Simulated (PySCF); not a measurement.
# One shape, several levels: CH5AlBrN (SMILES [CH3][Al]([NH2])[Br])

Aim: a comparison of 4 runs (HF/STO-3G, HF/3-21G, HF/def2-TZVP, PBE0/def2-SVP) of CH5AlBrN. The job is set up through a Python script.

The results are computed with PySCF 2.14.0.

1 further run of the same task is left out (for a known fault of the program).

## (1) The molecule

CH5AlBrN has 9 atoms, charge 0, and is taken as a singlet. As SMILES, `[CH3][Al]([NH2])[Br]`. Geometry: relaxed at PBE0-D4/def2-TZVP.

Bond lengths: C1–Al2 1.937 Å, Al2–N3 1.760 Å, Al2–Br4 2.268 Å, C1–H5 1.093 Å, C1–H6 1.093 Å, C1–H7 1.094 Å, N3–H8 1.007 Å, N3–H9 1.007 Å. Some angles: C1–Al2–N3 123.9°, C1–Al2–Br4 120.6°, N3–Al2–Br4 115.5°, Al2–C1–H5 110.8°, Al2–C1–H6 112.0°, Al2–C1–H7 110.7°, Al2–N3–H8 124.9°, Al2–N3–H9 124.5°, H5–C1–H6 108.1°, H5–C1–H7 106.9°.

## (2) Energy and forces at HF/STO-3G (run 1)

job.py

```python
from pyscf import gto, scf

molecule = gto.Mole()
molecule.atom = '''
C   -0.136800   1.371900  -0.621500
Al  -0.063900  -0.531700  -0.271600
N    0.328800  -1.226400   1.296900
Br  -0.493200  -2.026000  -1.922600
H   -1.118600   1.658500  -1.008300
H    0.060400   1.961600   0.277000
H    0.598000   1.654500  -1.380700
H    0.542600  -0.694800   2.124800
H    0.371000  -2.214000   1.488800
'''
molecule.basis = 'sto-3g'
molecule.max_memory = 1860
molecule.charge = 0
molecule.verbose = 4
molecule.build()

hf = scf.RHF(molecule)
hf.conv_tol = 1e-10
hf.kernel()
if not hf.converged:
    hf = hf.newton().run(hf.mo_coeff, hf.mo_occ)

etot = hf.e_tot
print(f'total energy: {etot:.8f} hartree')
grad = hf.nuc_grad_method().kernel()
hf.analyze()
```

Launch:

```
$ OMP_NUM_THREADS=1 python job.py
```

What it wrote:

```text
PySCF version 2.14.0

[... 77 lines left out ...]
One-electron Energy =                -4604.812590776653451
[... 6 lines left out ...]
MO #2   energy= -63.100976935559   occ= 2
[... 4 lines left out ...]
MO #7   energy= -15.2161150434497  occ= 2
[... 4 lines left out ...]
MO #12  energy= -6.79665202232269  occ= 2
[... 4 lines left out ...]
MO #17  energy= -2.16046522701306  occ= 2
[... 4 lines left out ...]
MO #22  energy= -1.02771628072533  occ= 2
[... 4 lines left out ...]
MO #27  energy= -0.507321433238433 occ= 2
[... 4 lines left out ...]
MO #32  energy= -0.283346725976891 occ= 2
[... 4 lines left out ...]
MO #37  energy= 0.639064713064122  occ= 0
[... 4 lines left out ...]
MO #42  energy= 0.824194830055058  occ= 0
[... 15 lines left out ...]
pop of  1 Al 3pz          0.47854
pop of  2 N 1s            1.99986
pop of  2 N 2s            1.30790
pop of  2 N 2px           1.82965
pop of  2 N 2py           1.09300
pop of  2 N 2pz           1.23110
pop of  3 Br 1s           2.00000
pop of  3 Br 2s           1.99998
pop of  3 Br 3s           1.99976
pop of  3 Br 4s           1.94103
pop of  3 Br 2px          2.00000
pop of  3 Br 2py          2.00000
pop of  3 Br 2pz          2.00000
pop of  3 Br 3px          1.99994
pop of  3 Br 3py          1.99973
pop of  3 Br 3pz          1.99967
pop of  3 Br 4px          1.93467
pop of  3 Br 4py          1.75722
pop of  3 Br 4pz          1.71031
pop of  3 Br 3dxy         1.99996
pop of  3 Br 3dyz         1.99966
pop of  3 Br 3dz^2        1.99992
pop of  3 Br 3dxz         1.99995
pop of  3 Br 3dx2-y2      1.99993
pop of  4 H 1s            0.97719
pop of  5 H 1s            0.97889
pop of  6 H 1s            0.97736
pop of  7 H 1s            0.90443
pop of  8 H 1s            0.90167
 ** Mulliken atomic charges  **
charge of    0C =     -0.29667
charge of    1Al =      0.83946
charge of    2N =     -0.46150
charge of    3Br =     -0.34174
charge of    4H =      0.02281
charge of    5H =      0.02111
charge of    6H =      0.02264
charge of    7H =      0.09557
charge of    8H =      0.09833
Dipole moment(X, Y, Z, Debye):  0.61620,  1.63958,  2.38740
```

It took 3.6 s on 1 thread of Intel Xeon at 2.70GHz, shared host; peak memory 0.12 GiB.

## (3) Energy and gradient at HF/3-21G (run 2)

input.py

```python
from pyscf import gto

mol = gto.Mole()
mol.atom = '''
C     -0.258515     2.592515    -1.174465
Al    -0.120753    -1.004767    -0.513250
N      0.621342    -2.317560     2.450786
Br    -0.932013    -3.828585    -3.633187
H     -2.113848     3.134111    -1.905411
H      0.114139     3.706887     0.523454
H      1.130056     3.126552    -2.609145
H      1.025365    -1.312982     4.015290
H      0.701088    -4.183854     2.813424
'''
mol.unit = 'bohr'
mol.max_memory = 1860
mol.spin = 0
mol.basis = '3-21g'
mol.verbose = 3
mol.build()

calc0 = mol.RHF()
calc0.conv_tol = 1e-10
calc0.kernel()
if not calc0.converged:
    calc0 = calc0.newton().run(calc0.mo_coeff, calc0.mo_occ)

e_final = calc0.e_tot
print('E = %.10f Eh' % e_final)
grad = calc0.nuc_grad_method().kernel()
calc0.analyze()
```

Launch:

```
$ OMP_NUM_THREADS=1 python input.py
```

What it wrote:

```text
converged SCF energy = -2895.47159385364
E = -2895.4715938536 Eh
--------------- RHF gradients ---------------
         x                y                z
0 C     0.0008891695    -0.0135640997     0.0043098031
1 Al    -0.0038622860    -0.0044103697    -0.0152632073
2 N    -0.0016654640     0.0041580580    -0.0066074259
3 Br     0.0041069607     0.0141509086     0.0158222116
4 H    -0.0037394287    -0.0002396423    -0.0017496616
5 H     0.0008404110     0.0019191538     0.0037210139
6 H     0.0026967616    -0.0002102611    -0.0030998987
7 H     0.0007208808     0.0015135431     0.0027372836
8 H     0.0000129951    -0.0033172907     0.0001298813
----------------------------------------------
**** MO energy ****
MO #1   energy= -486.740169639499  occ= 2
MO #2   energy= -64.7487421714666  occ= 2
MO #3   energy= -58.0867833402598  occ= 2
MO #4   energy= -57.9364491519471  occ= 2
MO #5   energy= -57.9355268938579  occ= 2
MO #6   energy= -57.9355149246195  occ= 2
MO #7   energy= -15.4486224642597  occ= 2
MO #8   energy= -11.1467982407939  occ= 2
MO #9   energy= -9.74421161868951  occ= 2
MO #10  energy= -7.32338592336668  occ= 2
MO #11  energy= -7.3174723389977   occ= 2
MO #12  energy= -7.31712965335931  occ= 2
MO #13  energy= -4.8906795141792   occ= 2
MO #14  energy= -3.19545313431884  occ= 2
MO #15  energy= -3.19494816572084  occ= 2
MO #16  energy= -3.19285346772507  occ= 2
MO #17  energy= -3.05127863783902  occ= 2
MO #18  energy= -3.04915509080307  occ= 2
MO #19  energy= -3.04880383804746  occ= 2
MO #20  energy= -3.04303888137778  occ= 2
MO #21  energy= -3.0430339770906   occ= 2
MO #22  energy= -1.10648444958904  occ= 2
MO #23  energy= -0.977566023722323 occ= 2
MO #24  energy= -0.93189952000377  occ= 2
MO #25  energy= -0.639323053188096 occ= 2
MO #26  energy= -0.596794286540089 occ= 2
MO #27  energy= -0.552957390160416 occ= 2
MO #28  energy= -0.550360382914195 occ= 2
MO #29  energy= -0.476678609530885 occ= 2
MO #30  energy= -0.427366311011268 occ= 2
MO #31  energy= -0.416272103859781 occ= 2
MO #32  energy= -0.392161130129051 occ= 2
MO #33  energy= -0.387643898245637 occ= 2
MO #34  energy= 0.109009724123167  occ= 0
MO #35  energy= 0.133684040700341  occ= 0
MO #36  energy= 0.19125739343907   occ= 0
MO #37  energy= 0.208944948198217  occ= 0
MO #38  energy= 0.295115802535217  occ= 0
MO #39  energy= 0.303547223741097  occ= 0
MO #40  energy= 0.332190663124844  occ= 0
MO #41  energy= 0.349169970411531  occ= 0
MO #42  energy= 0.362562842840252  occ= 0
MO #43  energy= 0.397461724878516  occ= 0
MO #44  energy= 0.407922648981747  occ= 0
MO #45  energy= 0.527460085219403  occ= 0
MO #46  energy= 0.55375140573139   occ= 0
MO #47  energy= 0.856822991072273  occ= 0
MO #48  energy= 0.880387895245356  occ= 0
MO #49  energy= 0.94112288323247   occ= 0
MO #50  energy= 0.991651667984425  occ= 0
MO #51  energy= 1.01964789921083   occ= 0
MO #52  energy= 1.07718510558103   occ= 0
MO #53  energy= 1.12824989935897   occ= 0
MO #54  energy= 1.29406931712827   occ= 0
MO #55  energy= 1.31783083445005   occ= 0
MO #56  energy= 1.33849897658959   occ= 0
MO #57  energy= 1.37334780031743   occ= 0
MO #58  energy= 1.44558114769458   occ= 0
MO #59  energy= 1.44654852373427   occ= 0
MO #60  energy= 1.637710545972     occ= 0
MO #61  energy= 1.65145297718474   occ= 0
MO #62  energy= 2.00913133066277   occ= 0
MO #63  energy= 2.55697752457121   occ= 0
 ** Mulliken atomic charges  **
charge of    0C =     -0.60255
charge of    1Al =      0.87392
charge of    2N =     -0.70151
charge of    3Br =     -0.31896
charge of    4H =      0.11112
charge of    5H =      0.10651
charge of    6H =      0.11090
charge of    7H =      0.20888
charge of    8H =      0.21168
Dipole moment(X, Y, Z, Debye):  0.71387,  1.64356,  2.76044
```

Wall time 4.2 s (1 thread of Intel Xeon at 2.70GHz, shared host); peak memory 0.14 GiB.

## (4) Energy and forces at HF/def2-TZVP (run 3)

job.py

```python
import pyscf.grad
from pyscf import gto

molecule = gto.M(
    atom='''
C       -0.136800       1.371900      -0.621500
Al      -0.063900      -0.531700      -0.271600
N        0.328800      -1.226400       1.296900
Br      -0.493200      -2.026000      -1.922600
H       -1.118600       1.658500      -1.008300
H        0.060400       1.961600       0.277000
H        0.598000       1.654500      -1.380700
H        0.542600      -0.694800       2.124800
H        0.371000      -2.214000       1.488800
''',
    max_memory=1860,
    verbose=4,
    basis='def2-tzvp',
)

mf = molecule.RHF()
mf.conv_tol = 1e-10
mf.kernel()
if not mf.converged:
    mf = mf.newton().run(mf.mo_coeff, mf.mo_occ)

e_final = mf.e_tot
print('E = %.10f Eh' % e_final)
grad = mf.Gradients().kernel()
mf.analyze()
```

Launch:

```
$ OMP_NUM_THREADS=1 python job.py
```

What it wrote:

```text
PySCF version 2.14.0

[... 87 lines left out ...]
MO #1   energy= -489.994521618972  occ= 2
[... 15 lines left out ...]
MO #17  energy= -3.16193033144968  occ= 2
[... 15 lines left out ...]
MO #33  energy= -0.401581804870391 occ= 2
[... 15 lines left out ...]
MO #49  energy= 0.337591681652299  occ= 0
[... 15 lines left out ...]
MO #65  energy= 0.653499613083703  occ= 0
[... 15 lines left out ...]
MO #81  energy= 1.08275676539986   occ= 0
[... 15 lines left out ...]
MO #97  energy= 1.70241134456913   occ= 0
[... 15 lines left out ...]
MO #113 energy= 2.05149081290984   occ= 0
[... 15 lines left out ...]
MO #129 energy= 2.68747828679631   occ= 0
[... 15 lines left out ...]
MO #145 energy= 3.65660734850807   occ= 0
[... 15 lines left out ...]
MO #161 energy= 4.70931153130108   occ= 0
[... 15 lines left out ...]
MO #177 energy= 33.0426111118844   occ= 0
[... 150 lines left out ...]
pop of  4 H 2s            0.00382
pop of  4 H 3s            0.00167
pop of  4 H 2px           0.00081
pop of  4 H 2py           0.00024
pop of  4 H 2pz           0.00015
pop of  5 H 1s            0.88420
pop of  5 H 2s            0.00360
pop of  5 H 3s            0.00163
pop of  5 H 2px           0.00004
pop of  5 H 2py           0.00048
pop of  5 H 2pz           0.00071
pop of  6 H 1s            0.87792
pop of  6 H 2s            0.00379
pop of  6 H 3s            0.00166
pop of  6 H 2px           0.00044
pop of  6 H 2py           0.00025
pop of  6 H 2pz           0.00052
pop of  7 H 1s            0.75769
pop of  7 H 2s            0.00475
pop of  7 H 3s            0.00328
pop of  7 H 2px           0.00148
pop of  7 H 2py           0.00035
pop of  7 H 2pz           0.00083
pop of  8 H 1s            0.75353
pop of  8 H 2s            0.00524
pop of  8 H 3s            0.00338
pop of  8 H 2px           0.00138
pop of  8 H 2py           0.00099
pop of  8 H 2pz           0.00022
 ** Mulliken atomic charges  **
charge of    0C =     -0.63671
charge of    1Al =      1.00281
charge of    2N =     -0.79566
charge of    3Br =     -0.37761
charge of    4H =      0.11553
charge of    5H =      0.10935
charge of    6H =      0.11541
charge of    7H =      0.23162
charge of    8H =      0.23526
Dipole moment(X, Y, Z, Debye):  0.53822,  1.27228,  2.08681
```

Run time: 90 s. Hardware: 1 thread of Intel Xeon at 2.70GHz, shared host; peak memory 1.1 GiB.

## (5) Energy and gradient at PBE0/def2-SVP (run 4)

input.py

```python
import pyscf.grad
from pyscf import gto, dft

mol = gto.M(
    atom='''
C   -0.136800   1.371900  -0.621500
Al  -0.063900  -0.531700  -0.271600
N    0.328800  -1.226400   1.296900
Br  -0.493200  -2.026000  -1.922600
H   -1.118600   1.658500  -1.008300
H    0.060400   1.961600   0.277000
H    0.598000   1.654500  -1.380700
H    0.542600  -0.694800   2.124800
H    0.371000  -2.214000   1.488800
''',
    charge=0,
    verbose=3,
    max_memory=1860,
    basis='def2-svp',
)

ks = dft.RKS(mol)
ks.xc = 'pbe0'
ks.conv_tol = 1e-10
ks.grids.level = 5
ks.kernel()
if not ks.converged:
    ks = ks.newton().run(ks.mo_coeff, ks.mo_occ)

e_final = ks.e_tot
print('Final energy', e_final)
grad = ks.Gradients().kernel()
ks.analyze()
```

Launch:

```
$ OMP_NUM_THREADS=1 python input.py
```

What it wrote:

```text
converged SCF energy = -2911.58595733614
[... 13 lines left out ...]
MO #4   energy= -56.3888428587324  occ= 2
[... 8 lines left out ...]
MO #13  energy= -4.18517657668454  occ= 2
[... 8 lines left out ...]
MO #22  energy= -0.840878577969007 occ= 2
[... 8 lines left out ...]
MO #31  energy= -0.306565116070196 occ= 2
[... 8 lines left out ...]
MO #40  energy= 0.14167867246975   occ= 0
[... 8 lines left out ...]
MO #49  energy= 0.44635216469488   occ= 0
[... 8 lines left out ...]
MO #58  energy= 0.64706200673607   occ= 0
[... 8 lines left out ...]
MO #67  energy= 0.839608370389455  occ= 0
[... 8 lines left out ...]
MO #76  energy= 1.31870467807222   occ= 0
[... 8 lines left out ...]
MO #85  energy= 1.99464629493885   occ= 0
[... 8 lines left out ...]
MO #94  energy= 2.79970340049289   occ= 0
[... 8 lines left out ...]
MO #103 energy= 3.71248349777306   occ= 0
[... 10 lines left out ...]
Dipole moment(X, Y, Z, Debye):  0.57568,  1.15457,  2.22881
```

Run time: 44 s. Hardware: 1 thread of Intel Xeon at 2.70GHz, shared host; peak memory 1 GiB.

## (6) Overview of the runs

| run | level | integration grid | energy (Eh) | dipole moment (D) | HOMO energy (eV) | LUMO energy (eV) | wall time |
| --- | --- | --- | --- | --- | --- | --- | --- |
| 1 | HF/STO-3G | – | -2877.876386 | 2.96 | -7.67 | 9.07 | 3.6 s |
| 2 | HF/3-21G | – | -2895.471594 | 3.29 | -10.55 | 2.97 | 4.2 s |
| 3 | HF/def2-TZVP | – | -2909.738791 | 2.50 | -10.93 | 2.46 | 90 s |
| 4 | PBE0/def2-SVP | 5 | -2911.585957 | 2.58 | -7.42 | 0.15 | 44 s |

## (7) What came out

| quantity | value |
| --- | --- |
| run 4: total energy | -2911.58596 Eh |
| run 4: dipole moment | 2.58 D |
| run 4: HOMO energy | -7.42 eV |
| run 4: LUMO energy | 0.15 eV |
| run 4: HOMO–LUMO gap | 7.58 eV |
| run 4: largest force on an atom | 0.334 eV/Å |

In words: The dipole moment (its size) runs from 2.50 D (HF/def2-TZVP) to 3.29 D (HF/3-21G). The HOMO–LUMO gap runs from 7.58 eV (PBE0/def2-SVP) to 16.74 eV (HF/STO-3G). The two ends differ in method and basis. In run 1 the basis is minimal, so the values are rough. All runs together took 2.4 min, the longest 90 s.
